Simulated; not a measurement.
# PC2: from a guess to a relaxed structure, part 3 of 3

Where does this trial cell of PC2 go when cell and atoms are let free?

DFT PBE, scalar-relativistic, plane waves, PAW. The steps go on from the part before.

## Step 5: Spin check on a coarse mesh

Contents of input.yaml:

```yaml
crystal:
  lattice:
    - [3.8224273182, 0.0, 0.0]
    - [-1.9112136591, 3.3103191617, 0.0]
    - [0.0, 0.0, 7.9214161029]
  atoms:
    - { symbol: P, position: [0.0, 0.0, 0.8333333333] }
    - { symbol: P, position: [0.0, 0.0, 0.5] }
    - { symbol: P, position: [0.0, 0.0, 0.1666666667] }
    - { symbol: C, position: [0.3194097122, 0.0, 0.0], spin: 1.0 }
    - { symbol: C, position: [0.0, 0.3194097122, 0.6666666667], spin: 1.0 }
    - { symbol: C, position: [0.6805902878, 0.6805902878, 0.3333333333], spin: 1.0 }
    - { symbol: C, position: [0.0, 0.6805902878, 0.6666666667], spin: 1.0 }
    - { symbol: C, position: [0.6805902878, 0.0, 0.0], spin: 1.0 }
    - { symbol: C, position: [0.3194097122, 0.3194097122, 0.3333333333], spin: 1.0 }
basis:
  ecutwfc: 420
kpoints:
  mp_grid: { grid: [6, 6, 2] }
hamiltonian:
  xc: pbe
scf:
  occupations: { method: gaussian, width: 0.1 }
  lower_state_search: "off"
output:
  forces: true
  stress: true
  eigenvalues: true
  populations: true
magnetization:
  spin_polarized: true
```

On the command line:

```sh
dft run input.yaml --threads 1 --pin off --max-ram 2560MiB --backend cpu --events-out ev --progress --plain --runs-dir out
```

What it wrote (excerpt; [...] marks lines left out):

```text
[...]
SCF converged after 14 iterations
Magnetization: -0.0000 μB (19.5000 up, 19.5000 down)
Absolute magnetization: 0.0000 μB (∫|ρ↑−ρ↓|, with the PAW one-centre terms)
Spin contamination: 0.0000 ħ² per cell (⟨S²⟩ above its minimum at these occupations)
[...]
Free energy (F): -3766.954194 eV
[...]
E sigma→0 (E₀):  -3766.948233 eV
Entropy (-TS):   -0.011922 eV (-1.325 meV/atom)
Fermi energy:    8.447619 eV
[...]
--- Band table (eV; the first three rows and the last of 28) ---
[...]
--- Löwdin populations: 9 sites ---
  site symbol       q [e]    m [muB]
     0      P      3.7441    -0.0000
     1      P      3.7441    -0.0000
     2      P      3.7441    -0.0000
     3      C      4.5207    -0.0000
     4      C      4.5207    -0.0000
     5      C      4.5207    -0.0000
     6      C      4.5207    -0.0000
     7      C      4.5207    -0.0000
     8      C      4.5207    -0.0000
  spilling = 0.016501 (of n_electrons = 39.000000)
```

It took 16 s on 1 thread of Arm Neoverse V1, shared host; peak memory 0.33 GiB.

Per atom:

| atom | Löwdin electrons |
| --- | --- |
| P1 | 3.74 |
| P2 | 3.74 |
| P3 | 3.74 |
| C4 | 4.52 |
| C5 | 4.52 |
| C6 | 4.52 |
| C7 | 4.52 |
| C8 | 4.52 |
| C9 | 4.52 |

The Löwdin counts miss 0.64 of the 39 electrons, which the atomic orbitals do not span, so they are no charges.

The same cell is solved with trial moments on C. The largest site moment that stays is 0.00 μB and the cell's total 0.00 μB. The workflow keeps spin only above 0.25 μB on a site, so the next run goes without spin.

## Step 6: Final relaxation

The end of the coarse run is made exact in the group found at a tolerance of 0.06 Å and reduced to its primitive cell.

Contents of input.yaml:

```yaml
crystal:
  lattice:
    - [3.8224273182, 0.0, 0.0]
    - [-1.9112136591, 3.3103191617, 0.0]
    - [0.0, 0.0, 7.9214161029]
  atoms:
    - { symbol: P, position: [0.0, 0.0, 0.8333333333] }
    - { symbol: P, position: [0.0, 0.0, 0.5] }
    - { symbol: P, position: [0.0, 0.0, 0.1666666667] }
    - { symbol: C, position: [0.3194097122, 0.0, 0.0] }
    - { symbol: C, position: [0.0, 0.3194097122, 0.6666666667] }
    - { symbol: C, position: [0.6805902878, 0.6805902878, 0.3333333333] }
    - { symbol: C, position: [0.0, 0.6805902878, 0.6666666667] }
    - { symbol: C, position: [0.6805902878, 0.0, 0.0] }
    - { symbol: C, position: [0.3194097122, 0.3194097122, 0.3333333333] }
basis:
  ecutwfc: 420
kpoints:
  mp_grid: { grid: [12, 12, 6] }
hamiltonian:
  xc: pbe
scf:
  occupations: { method: gaussian, width: 0.1 }
output:
  forces: true
  stress: true
  eigenvalues: true
relax:
  adjacent_minimum: "off"
  f_tol: 0.01
  max_steps: 80
  cell: { stress_tol: 0.05 }
```

On the command line:

```sh
dft run input.yaml --threads 1 --pin off --max-ram 2560MiB --backend cpu --events-out ev --progress --plain --runs-dir out
```

What it wrote:

```text
Warning: RAYON_NUM_THREADS=1 ignored (pool sized by the plan → 1); use --threads N
[... 9 set-up lines as earlier in the session ...]
Crystal: 9 atoms, lattice volume = 100.233 Å³
Basis set: ecut = 420 eV, 1983 PW (Γ), exchange–correlation on 54×54×108 points (8 copies of the dense FFT grid, shifted against one another)
Bands: 29, of which v1, the nominal top of the filled ones, is band 20 counted from 1 (19 counted from 0)
[... 1 set-up line as earlier in the session ...]
Space group: P6222 (ITA 180), of the structure as read, at distance tolerance 4.6e-5 Å
k-points: 76 of 864 (time reversal used)
[... 8 set-up lines as earlier in the session ...]
SCF iter   1: F=—  HF=-3767.027562 eV  |F-HF|=—  |Δ(HF+E_count)|=         —  Δρ=9.81e-3  dr2=8.52e-2  ethr=1.77e-3  ⟨swp⟩=9.4  Hψ=14123  notcnv=0  defer=44
preconditioner: auto → Kerker (q_TF=auto, 2.331 Å⁻¹)  [metal: Δε(μ)=0.026 eV  Ē_g=12.578 eV  σ=0.100 eV  W_gap=0.14  n_scr=22 (ndim 8)  ℏωp=23.2 eV  f_vac=0.000  D(μ)=2.27/eV (n_scr^D=10)]
SCF iter   2: F=—  HF=-3767.007692 eV  |F-HF|=—  |Δ(HF+E_count)|=   1.99e-2  Δρ=5.33e-3  dr2=2.54e-2  ethr=2.19e-4  ⟨swp⟩=2.1  Hψ=3413  notcnv=0  defer=66
SCF iter   3: F=—  HF=-3766.999972 eV  |F-HF|=—  |Δ(HF+E_count)|=   7.72e-3  Δρ=9.45e-4  dr2=1.30e-3  ethr=6.50e-5  ⟨swp⟩=2.5  Hψ=3428  notcnv=0  defer=66
SCF iter   4: F=—  HF=-3766.999913 eV  |F-HF|=—  |Δ(HF+E_count)|=   5.95e-5  Δρ=3.28e-4  dr2=1.33e-4  ethr=3.33e-6  ⟨swp⟩=2.7  Hψ=3418  notcnv=0  defer=66
SCF iter   5: F=—  HF=-3766.999989 eV  |F-HF|=—  |Δ(HF+E_count)|=   7.59e-5  Δρ=5.74e-5  dr2=2.80e-6  ethr=3.42e-7  ⟨swp⟩=2.5  Hψ=3297  notcnv=0  defer=66
SCF iter   6: F=—  HF=-3767.000027 eV  |F-HF|=—  |Δ(HF+E_count)|=   3.81e-5  Δρ=9.68e-6  dr2=5.43e-8  ethr=2.56e-10  ⟨swp⟩=11.7  Hψ=14727  notcnv=0
SCF iter   7: F=-3767.000027 eV  HF=-3767.000027 eV  |F-HF|=1.83e-9  |Δ(HF+E_count)|=   1.09e-7  Δρ=1.43e-6  dr2=2.54e-9  ethr=1.39e-10  ⟨swp⟩=2.2  Hψ=6825  notcnv=0
SCF 1 converged in 7 iterations: F = -3767.000027 eV  dr2 = 2.54e-9
relax step   1: F+E_penalty+E_count = -3767.00002708 eV  Δ(F+E_penalty+E_count) = +0.000e0 eV  max|allowed force component| = 1.657e-2 eV/Å  Δτ_max = 0.0000 Å  P = +0.151 GPa  Ω = 100.233 Å³  (7 SCF iters, dr2 threshold 1.00e-7 eV, accepted)
Crystal: 9 atoms, lattice volume = 100.218 Å³
[... 2 set-up lines as earlier in the session ...]
iter 1 solved again at ethr=2.93e-8 eV; its pass at ethr=3.10e-3 eV (dr2=1.14e-5 eV) is discarded
SCF iter   1: F=—  HF=-3767.000265 eV  |F-HF|=—  |Δ(HF+E_count)|=         —  Δρ=1.62e-4  dr2=1.39e-5  ethr=2.93e-8  ⟨swp⟩=3.0  Hψ=13219  notcnv=0
preconditioner: auto → Kerker (q_TF=auto, 2.331 Å⁻¹)  [metal: Δε(μ)=0.048 eV  Ē_g=12.560 eV  σ=0.100 eV  W_gap=0.26  n_scr=22 (ndim 8)  ℏωp=23.2 eV  f_vac=0.000  D(μ)=2.24/eV (n_scr^D=10)]
SCF iter   2: F=—  HF=-3767.000299 eV  |F-HF|=—  |Δ(HF+E_count)|=   3.43e-5  Δρ=8.92e-5  dr2=4.46e-6  ethr=2.93e-8  ⟨swp⟩=1.0  Hψ=2204  notcnv=0
SCF iter   3: F=-3767.000299 eV  HF=-3767.000299 eV  |F-HF|=2.52e-8  |Δ(HF+E_count)|=   5.04e-7  Δρ=8.69e-6  dr2=6.95e-8  ethr=2.31e-9  ⟨swp⟩=6.4  Hψ=11581  notcnv=0
SCF 2 converged in 3 iterations: F = -3767.000299 eV  dr2 = 6.95e-8
relax step   2: F+E_penalty+E_count = -3767.00029899 eV  Δ(F+E_penalty+E_count) = -2.719e-4 eV  max|allowed force component| = 4.187e-3 eV/Å  Δτ_max = 0.0005 Å  P = +0.115 GPa  Ω = 100.218 Å³  energy of the carried Pulay correction = +2.935e-5 eV  (3 SCF iters, dr2 threshold 9.00e-7 eV, accepted)
Crystal: 9 atoms, lattice volume = 100.260 Å³
iter 1 solved again at ethr=2.58e-8 eV; its pass at ethr=3.10e-3 eV (dr2=1.01e-5 eV) is discarded
SCF iter   1: F=—  HF=-3767.000211 eV  |F-HF|=—  |Δ(HF+E_count)|=         —  Δρ=8.94e-5  dr2=9.87e-6  ethr=2.58e-8  ⟨swp⟩=2.5  Hψ=11559  notcnv=0
preconditioner: auto → Kerker (q_TF=auto, 2.331 Å⁻¹)  [metal: Δε(μ)=0.047 eV  Ē_g=12.557 eV  σ=0.100 eV  W_gap=0.25  n_scr=22 (ndim 8)  ℏωp=23.2 eV  f_vac=0.000  D(μ)=2.24/eV (n_scr^D=10)]
SCF iter   2: F=—  HF=-3767.000244 eV  |F-HF|=—  |Δ(HF+E_count)|=   3.32e-5  Δρ=4.33e-5  dr2=2.64e-6  ethr=2.53e-8  ⟨swp⟩=2.0  Hψ=3315  notcnv=0
SCF iter   3: F=—  HF=-3767.000243 eV  |F-HF|=—  |Δ(HF+E_count)|=   9.29e-7  Δρ=9.59e-6  dr2=1.75e-7  ethr=6.78e-9  ⟨swp⟩=2.9  Hψ=3812  notcnv=0
SCF iter   4: F=-3767.000243 eV  HF=-3767.000243 eV  |F-HF|=6.02e-9  |Δ(HF+E_count)|=   9.66e-9  Δρ=2.95e-6  dr2=1.10e-8  ethr=1.25e-10  ⟨swp⟩=6.6  Hψ=9879  notcnv=0
SCF 3 converged in 4 iterations: F = -3767.000243 eV  dr2 = 1.10e-8
relax step   3: F+E_penalty+E_count = -3767.00024341 eV  Δ(F+E_penalty+E_count) = +5.559e-5 eV  max|allowed force component| = 1.385e-3 eV/Å  Δτ_max = 0.0001 Å  P = +0.035 GPa  Ω = 100.260 Å³  energy of the carried Pulay correction = -5.006e-5 eV  (4 SCF iters, dr2 threshold 4.86e-8 eV, accepted)
[... 1 set-up line as earlier in the session ...]
iter 1 solved again at ethr=3.29e-7 eV; its pass at ethr=3.10e-3 eV (dr2=1.28e-4 eV) is discarded
SCF iter   1: F=—  HF=-3767.000259 eV  |F-HF|=—  |Δ(HF+E_count)|=         —  Δρ=5.41e-6  dr2=1.38e-8  ethr=3.29e-7  ⟨swp⟩=3.8  Hψ=20539  notcnv=0
eigensolver tolerance schedule: the retry pair's looser diagonalisation over-reported the residual by 9273.15 of it (diagonalisation noise at 64.77 of the residual, at the tolerance the schedule requests for it); recorded, not acted on — ethr = c·dr2/N_el stays at c = 1.0e-1
preconditioner: auto → Kerker (q_TF=auto, 2.331 Å⁻¹)  [metal: Δε(μ)=0.047 eV  Ē_g=12.558 eV  σ=0.100 eV  W_gap=0.25  n_scr=22 (ndim 8)  ℏωp=23.2 eV  f_vac=0.000  D(μ)=2.24/eV (n_scr^D=10)]
SCF iter   2: F=—  HF=-3767.000293 eV  |F-HF|=—  |Δ(HF+E_count)|=   3.49e-5  Δρ=3.22e-6  dr2=6.80e-9  ethr=3.55e-11  ⟨swp⟩=3.9  Hψ=5473  notcnv=0
SCF iter   3: F=—  HF=-3767.000293 eV  |F-HF|=—  |Δ(HF+E_count)|=   8.20e-9  Δρ=9.15e-7  dr2=1.26e-9  ethr=1.74e-11  ⟨swp⟩=2.5  Hψ=3464  notcnv=0
SCF iter   4: F=—  HF=-3767.000293 eV  |F-HF|=—  |Δ(HF+E_count)|=  3.22e-10  Δρ=6.24e-7  dr2=2.30e-10  ethr=3.24e-12  ⟨swp⟩=2.9  Hψ=3793  notcnv=0
SCF iter   5: F=-3767.000293 eV  HF=-3767.000293 eV  |F-HF|=1.82e-12  |Δ(HF+E_count)|=  8.69e-11  Δρ=1.25e-7  dr2=1.09e-11  ethr=1.00e-12  ⟨swp⟩=8.5  Hψ=10657  notcnv=0
SCF 4 converged in 5 iterations: F = -3767.000293 eV  dr2 = 1.09e-11
relax step   4: F+E_penalty+E_count = -3767.00029349 eV  Δ(F+E_penalty+E_count) = -5.009e-5 eV  max|allowed force component| = 1.390e-3 eV/Å  Δτ_max = 0.0000 Å  P = +0.036 GPa  Ω = 100.260 Å³  stress off target by 5.50e-2 GPa  SCF on the basis re-selected at this cell (its energy is not comparable with the rows above)  (5 SCF iters)
basis re-selected at this cell: Δ(F+E_penalty+E_count) = -5.009e-5 eV, ΔP = +0.001 GPa vs the last step (what re-selecting the basis moved, of the pressure what is left beyond the Pulay correction that the steps carried, after the strain that the cell walked since its last selection, with what the two solves' SCF thresholds leave and, on support functions, any second-order correction that the steps lacked; it is no measure of the basis error at this ecutwfc). This SCF's stress stands 5.50e-2 GPa from its target on what of the cell is left free (relax.cell.stress_tol is 5.00e-2 GPa) and its largest allowed force component is 1.39e-3 eV/Å (relax.f_tol is 1.00e-2 eV/Å): not within both, so this SCF does not close the relaxation
Crystal: 9 atoms, lattice volume = 100.277 Å³
iter 1 solved again at ethr=5.27e-9 eV; its pass at ethr=3.10e-3 eV (dr2=2.06e-6 eV) is discarded
SCF iter   1: F=—  HF=-3767.000227 eV  |F-HF|=—  |Δ(HF+E_count)|=         —  Δρ=4.26e-5  dr2=2.11e-6  ethr=5.27e-9  ⟨swp⟩=2.5  Hψ=11634  notcnv=0
preconditioner: auto → Kerker (q_TF=auto, 2.331 Å⁻¹)  [metal: Δε(μ)=0.046 eV  Ē_g=12.556 eV  σ=0.100 eV  W_gap=0.25  n_scr=22 (ndim 8)  ℏωp=23.2 eV  f_vac=0.000  D(μ)=2.24/eV (n_scr^D=10)]
SCF iter   2: F=—  HF=-3767.000262 eV  |F-HF|=—  |Δ(HF+E_count)|=   3.53e-5  Δρ=2.06e-5  dr2=5.81e-7  ethr=5.27e-9  ⟨swp⟩=2.0  Hψ=3227  notcnv=0
SCF iter   3: F=—  HF=-3767.000262 eV  |F-HF|=—  |Δ(HF+E_count)|=   2.05e-7  Δρ=4.31e-6  dr2=3.40e-8  ethr=1.49e-9  ⟨swp⟩=2.7  Hψ=3738  notcnv=0
SCF iter   4: F=-3767.000262 eV  HF=-3767.000262 eV  |F-HF|=1.30e-9  |Δ(HF+E_count)|=  3.80e-10  Δρ=1.34e-6  dr2=2.33e-9  ethr=1.94e-11  ⟨swp⟩=6.2  Hψ=9772  notcnv=0
SCF 5 converged in 4 iterations: F = -3767.000262 eV  dr2 = 2.33e-9
relax step   5: F+E_penalty+E_count = -3767.00026181 eV  Δ(F+E_penalty+E_count) = +3.168e-5 eV  max|allowed force component| = 8.997e-4 eV/Å  Δτ_max = 0.0000 Å  P = -0.001 GPa  Ω = 100.277 Å³  energy of the carried Pulay correction = -3.381e-5 eV  (4 SCF iters, dr2 threshold 7.57e-9 eV, accepted)
iter 1 solved again at ethr=3.26e-7 eV; its pass at ethr=3.10e-3 eV (dr2=1.27e-4 eV) is discarded
SCF iter   1: F=—  HF=-3767.000250 eV  |F-HF|=—  |Δ(HF+E_count)|=         —  Δρ=1.66e-6  dr2=3.08e-9  ethr=3.26e-7  ⟨swp⟩=3.7  Hψ=20621  notcnv=0
eigensolver tolerance schedule: the retry pair's looser diagonalisation over-reported the residual by 41304.80 of it (diagonalisation noise at an unbounded share of the residual, at the tolerance the schedule requests for it); recorded, not acted on — ethr = c·dr2/N_el stays at c = 1.0e-1
SCF iter   2: F=—  HF=-3767.000286 eV  |F-HF|=—  |Δ(HF+E_count)|=   3.54e-5  Δρ=1.22e-6  dr2=1.46e-9  ethr=7.89e-12  ⟨swp⟩=4.3  Hψ=6105  notcnv=0
SCF iter   3: F=—  HF=-3767.000286 eV  |F-HF|=—  |Δ(HF+E_count)|=  6.29e-10  Δρ=6.97e-7  dr2=5.93e-10  ethr=3.73e-12  ⟨swp⟩=1.1  Hψ=2208  notcnv=0
SCF iter   4: F=-3767.000286 eV  HF=-3767.000286 eV  |F-HF|=1.27e-11  |Δ(HF+E_count)|=  4.46e-10  Δρ=2.22e-7  dr2=3.95e-11  ethr=1.00e-12  ⟨swp⟩=7.2  Hψ=11975  notcnv=0
SCF 6 converged in 4 iterations: F = -3767.000286 eV  dr2 = 3.95e-11
relax step   6: F+E_penalty+E_count = -3767.00028550 eV  Δ(F+E_penalty+E_count) = -2.370e-5 eV  max|allowed force component| = 8.913e-4 eV/Å  Δτ_max = 0.0000 Å  P = -0.001 GPa  Ω = 100.277 Å³  stress off target by 3.31e-3 GPa  SCF on the basis re-selected at this cell (its energy is not comparable with the rows above)  (4 SCF iters)
basis re-selected at this cell: Δ(F+E_penalty+E_count) = -2.370e-5 eV, ΔP = +0.000 GPa vs the last step (what re-selecting the basis moved, of the pressure what is left beyond the Pulay correction that the steps carried, after the strain that the cell walked since its last selection, with what the two solves' SCF thresholds leave and, on support functions, any second-order correction that the steps lacked; it is no measure of the basis error at this ecutwfc). This SCF's stress stands 3.31e-3 GPa from its target on what of the cell is left free (relax.cell.stress_tol is 5.00e-2 GPa) and its largest allowed force component is 8.91e-4 eV/Å (relax.f_tol is 1.00e-2 eV/Å): within both
SCF converged after 4 iterations
Free energy (F): -3767.000286 eV
Harris-Foulkes:  -3767.000286 eV  (|F-HF|=1.27e-11)
Internal energy: -3766.989099 eV  (E = F + TS)
E sigma→0 (E₀):  -3766.994692 eV
Entropy (-TS):   -0.011186 eV (-1.243 meV/atom)
Fermi energy:    8.430847 eV
--- Per-component energies (eV) ---
  E_band       = 6.038462
  E_kinetic    = 765.771211
  E_local      = -991.661765  (includes V_loc(G=0)·N_el)
  E_nonlocal   = 259.413065
  E_hartree    = 289.119827
  E_xc         = -476.570143
  E_vxc        = -544.442954  (∫ρ·V_xc dr)
  E_paw        = -2302.214602  (= ΣΔE_a)
  E_vpaw       = -61.280872  (= ΣTr[D̂ρ^β])
  E_aug_tail   = 0.000061  (compensation charges beyond the density's cutoff)
  E_ewald      = -1310.846753
  E_smearing   = -0.011186  (= −TS)
  E_closure    = -0.000000  (closes the sum)
  Σ components = -3767.000286   (vs F -3767.000286, Δ=0.00e0)
--- Forces (eV/Å), atoms counted from 1 ---
  atom   1  P      0.00000000     0.00000000    -0.00000000
  atom   2  P      0.00000000    -0.00000000    -0.00000000
  atom   3  P     -0.00000000     0.00000000     0.00000000
  atom   4  C     -0.00089127     0.00000000     0.00000000
  atom   5  C      0.00044564    -0.00077186    -0.00000000
  atom   6  C      0.00044564     0.00077186     0.00000000
  atom   7  C     -0.00044564     0.00077186    -0.00000000
  atom   8  C      0.00089127     0.00000000     0.00000000
  atom   9  C     -0.00044564    -0.00077186     0.00000000
  max |Σ_I F_I| component: 6.48e-17 eV/Å
--- Stress (GPa, compression-positive) ---
       -0.000406       0.000000      -0.000000
        0.000000      -0.000406      -0.000000
       -0.000000      -0.000000      -0.003313
  P = ⅓ Tr σ = -0.0014 GPa (-0.014 kbar)
--- Band table (eV; the first three rows and the last of 76) ---
  k-point 0: bands = ["-10.0943", "-8.3267", "-8.3267", "-2.9050", "-2.9050", "-2.4064", "-0.8152", "-0.8152", "-0.7727", "-0.7727", "0.4994", "3.0188", "3.4353", "3.7518", "3.7518", "5.6560", "6.6063", "6.6063", "9.2188", "9.2188", "10.3706", "10.6333", "10.9349", "10.9349", "10.9949", "12.2330", "12.2330", "14.6278", "14.6291"]
  k-point 1: bands = ["-10.0422", "-8.8372", "-7.7832", "-3.4624", "-2.5652", "-2.4022", "-1.1076", "-0.9376", "-0.6406", "-0.1276", "0.3925", "3.2002", "3.2005", "3.4778", "4.1076", "5.5623", "5.8390", "7.2802", "8.9855", "9.4556", "10.2365", "10.8271", "10.9418", "11.0010", "11.1292", "11.7933", "12.7308", "13.9377", "14.1530"]
  k-point 2: bands = ["-9.8867", "-9.2773", "-7.2984", "-4.0299", "-2.4289", "-2.3933", "-1.2373", "-1.0095", "-0.4149", "0.1423", "0.7522", "2.5698", "3.3055", "3.6699", "4.5143", "5.0564", "5.3031", "7.7573", "8.8212", "9.6480", "10.0250", "11.0500", "11.1544", "11.1714", "11.4125", "11.4396", "13.2197", "13.3224", "13.5002"]
  k-point 75: bands = ["-8.3006", "-8.3006", "-6.8079", "-5.4640", "-5.4640", "-4.3770", "-3.0120", "0.8823", "0.8823", "0.9522", "2.4999", "2.5553", "2.5553", "3.6792", "3.6792", "4.1140", "4.1140", "5.3888", "8.1503", "8.5328", "8.5328", "11.6959", "11.6959", "13.2221", "13.6268", "13.6268", "15.2759", "15.9641", "16.0452"]
--- Relaxed structure (4 steps of the walk, 4 accepted, 2 SCFs on fresh bases) ---
  F+E_penalty+E_count = -3767.00028550 eV   max|allowed force component| = 8.913e-4 eV/Å   (the final SCF, on the basis selected at the relaxed cell)
  cell:  # Å, volume = 100.2772 Å³
    - [3.8210197114844875, 0.0, 1.3206705661580412e-35]
    - [-1.9105098557422437, 3.3091001385066527, -1.232202413240641e-35]
    - [-1.751612611523336e-33, -4.755354550815307e-34, 7.930729358404911]
  atoms:
    - { symbol: P, position: [1.8195663645983712e-21, 3.639132729196675e-21, 0.8333333333333331] }
    - { symbol: P, position: [1.8195663645980948e-21, 3.639132729196593e-21, 0.5] }
    - { symbol: P, position: [1.8195663645983487e-21, 3.639132729196721e-21, 0.16666666666666666] }
    - { symbol: C, position: [0.31931943409500574, 3.639132729196641e-21, -1.4217113347541141e-34] }
    - { symbol: C, position: [-2.7755575615628914e-17, 0.3193194340950057, 0.6666666666666667] }
    - { symbol: C, position: [0.6806805659049943, 0.680680565904994, 0.33333333333333337] }
    - { symbol: C, position: [-2.220446049250313e-16, 0.680680565904994, 0.6666666666666667] }
    - { symbol: C, position: [0.6806805659049945, 3.639132729196679e-21, -2.6675917399925985e-34] }
    - { symbol: C, position: [0.31931943409500574, 0.3193194340950057, 0.33333333333333337] }
```

Wall time 2.3 min (1 thread of Arm Neoverse V1, shared host); peak memory 0.44 GiB.

The steps of the relaxation:

```csv
step,E - E(step 1) (eV/cell),largest force component (eV/Å),pressure (GPa),volume (Å³)
1,0.0000,0.0166,0.15,100.23
2,-0.0003,0.0042,0.11,100.22
3,-0.0002,0.0014,0.03,100.26
4,-0.0003,0.0014,0.04,100.26
5,-0.0002,0.0009,0.00,100.28
6,-0.0003,0.0009,0.00,100.28
```

Step 1 is the start. Steps 4, 6 each repeat the geometry before them on a plane-wave basis chosen anew, so the energy can jump there without any move.

|  | before | after | change |
| --- | --- | --- | --- |
| a (Å) | 3.822 | 3.821 | 0.0 % |
| b (Å) | 3.822 | 3.821 | 0.0 % |
| c (Å) | 7.921 | 7.931 | +0.1 % |
| volume (Å³/atom) | 11.14 | 11.14 | 0.0 % |
| shortest distance (Å) | 1.381 | 1.381 | 0.0 % |
| space group (0.01 Å) | P6_222 | P6_222 | same |

Forces and stress were held to the start's 12 operations: a distortion of lower symmetry was not tested.

## Step 7: What came out

The summary covers parts 1 to 3. Changes of volume or cell count from the first structure of part 1.

```
                              quantity                                                                       value
symmetry at the end (tolerance 0.05 Å)                                                space group P6_222 (No. 180)
                     conventional cell  a = 3.821 Å, b = 3.821 Å, c = 7.931 Å, α = 90.00°, β = 90.00°, γ = 120.00°
                                volume                                                               11.14 Å³/atom
     energy over the elements, black P                                                               +0.63 eV/atom
                       gap on the mesh                                                                none (metal)
```

What this shows: The space group P6_222 (No. 180) is kept, and the volume per atom shrinks by 10.0 % from the first guess. The formation energy is positive, so the separate elements lie lower. No finished test with a distortion of lower symmetry is shown, so the end may be a saddle point. Other magnetic orders were not searched.
